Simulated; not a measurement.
# Rb2NiO2: the cost of one run

Computed with an electronic-structure code (DFT PBE, scalar-relativistic, plane waves, PAW, unless a step's input says otherwise).

### Step 1. Starting point

Symmetry: I4/mmm, No. 139, tetragonal system. Conventional cell: a = 4.166 Å, b = 4.166 Å, c = 13.146 Å, α = 90.00°, β = 90.00°, γ = 90.00°. Rb (site symmetry 4mm) is surrounded by 5 O at 2.86 to 2.97 Å. Around Ni (site symmetry 4/mmm) lie 2 O at 1.67 Å. O (site symmetry 4mm) has 1 Ni at 1.67 Å in its first shell of neighbours.

Structure file:

```cif
data_structure
_symmetry_space_group_name_H-M 'P 1'
_symmetry_Int_Tables_number 1
_cell_length_a 7.2029
_cell_length_b 7.2029
_cell_length_c 7.2029
_cell_angle_alpha 146.381
_cell_angle_beta 146.381
_cell_angle_gamma 48.281
_cell_volume 114.08
loop_
_atom_site_label
_atom_site_type_symbol
_atom_site_fract_x
_atom_site_fract_y
_atom_site_fract_z
_atom_site_occupancy
Rb1 Rb 0.34510 0.34510 0.00000 1
Rb2 Rb 0.65490 0.65490 0.00000 1
Ni1 Ni 0.00000 0.00000 0.00000 1
O1 O 0.12730 0.12730 0.00000 1
O2 O 0.87270 0.87270 0.00000 1
```

(A quick probe on a coarse mesh, which set the mesh and smearing, is not shown.)

### Step 3. A loose first relaxation

Input file input.yaml:

```yaml
crystal:
  lattice:
    - [-2.083, 2.083, 6.573]
    - [2.083, -2.083, 6.573]
    - [2.083, 2.083, -6.573]
  atoms:
    - { symbol: Rb, position: [0.3451, 0.3451, 0.0] }
    - { symbol: Rb, position: [0.6549, 0.6549, 0.0] }
    - { symbol: Ni, position: [0.0, 0.0, 0.0], spin: 1.3 }
    - { symbol: O, position: [0.1273, 0.1273, 0.0], spin: 0.33 }
    - { symbol: O, position: [0.8727, 0.8727, 0.0], spin: 0.33 }
basis:
  ecutwfc: 420
kpoints:
  mp_grid: { grid: [6, 6, 6] }
hamiltonian:
  xc: pbe
scf:
  occupations: { method: gaussian, width: 0.1 }
  lower_state_search: "off"
output:
  forces: true
  stress: true
  eigenvalues: true
  populations: true
magnetization:
  spin_polarized: true
relax:
  adjacent_minimum: "off"
  f_tol: 0.04
  max_steps: 70
  cell: { stress_tol: 0.4 }
```

Started as:

```sh
$ dft run input.yaml --threads 1 --pin off --max-ram 2560MiB --backend cpu --events-out ev --progress --plain --runs-dir out
```

What time and memory should one allow on 1 thread of Arm Neoverse V2, shared host?

About 1.7 min, with a peak of 0.48 GiB.
